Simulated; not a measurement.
# AlAs: the cost of one run

Computed with an electronic-structure code (DFT PBE+D3(BJ), scalar-relativistic, plane waves, PAW, unless a step's input says otherwise).

8 further runs of the same task are left out: 8 set aside as unsound or not needed.

## 1. Starting point

Symmetry: P1, No. 1, triclinic system. The conventional cell has a = 4.038 Å, b = 4.038 Å, c = 18.417 Å, α = 90.00°, β = 90.00°, γ = 120.00°. Around Al (site symmetry 1) lie 3 As at 2.38 Å. As (site symmetry 1) has 3 Al at 2.38 Å as nearest neighbours.

As a file:

```cif
data_structure
_symmetry_space_group_name_H-M 'P 1'
_symmetry_Int_Tables_number 1
_cell_length_a 4.0382
_cell_length_b 4.0382
_cell_length_c 18.4173
_cell_angle_alpha 90.000
_cell_angle_beta 90.000
_cell_angle_gamma 120.000
_cell_volume 260.09
loop_
_atom_site_label
_atom_site_type_symbol
_atom_site_fract_x
_atom_site_fract_y
_atom_site_fract_z
_atom_site_occupancy
Al1 Al 0.33333 0.66667 0.26924 1
As1 As 0.66667 0.33333 0.24434 1
Al2 Al 0.00000 0.22222 0.49884 1
As2 As 0.33333 0.88889 0.47394 1
```

This is the geometry of the first run shown, built on a cell relaxed beforehand with the same method.

## 2. The scan

Atoms count from 1 in the order of the input.

The upper layer of a bilayer is slid over the lower one; relaxed at each slide: nothing; the origin of the map has As4 above Al1; the distance between the facing planes is held at 3.77 Å.

First coordinate, slide of the upper layer along the first cell vector, from As4 above Al1: 9 values from 0.000 to 0.889, periodic. Second coordinate, slide of the upper layer along the second cell vector, from As4 above Al1: 9 values from 0.000 to 0.889, periodic.

Nothing else is relaxed. Points are written as (first, second).

The two vectors of the plane (Å): (4.038, 0.000, 0.000); (-2.019, 3.497, 0.000).

## 3. The run at (0/9, 2/9) of the map's two axes

The cell repeats along c, and a dipole correction in the vacuum removes the field between the copies.

Contents of input.yaml:

```yaml
crystal:
  lattice:
    - [4.0381638224, 0.0, 0.0]
    - [-2.0190819112, 3.4971524548, 0.0]
    - [0.0, 0.0, 18.4172775195]
  atoms:
    - { symbol: Al, position: [0.3333333333, 0.6666666667, 0.2692384232] }
    - { symbol: As, position: [0.6666666667, 0.3333333333, 0.2443357872] }
    - { symbol: Al, position: [0.0, 1.2222222222, 0.4988401521] }
    - { symbol: As, position: [0.3333333333, 0.8888888889, 0.473937516] }
basis:
  ecutwfc: 420
kpoints:
  mp_grid: { grid: [9, 9, 1] }
hamiltonian:
  xc: pbe
  pseudopotentials: { kind: paw, paw: { folder: soft_1 } }
  dispersion: d3bj
scf:
  occupations: { method: gaussian, width: 0.05 }
output:
  forces: true
  eigenvalues: true
efield:
  axis: 3
  dipole_correction: true
  ramp_width: 0.04
```

Run with:

```bash
> dft run input.yaml --threads 1 --pin off --max-ram 3072MiB --backend cpu --events-out ev --progress --plain --runs-dir out
```

What time and memory should one allow on 1 thread of Arm Neoverse V1, shared host?

About 31 s, with a peak of 0.49 GiB.
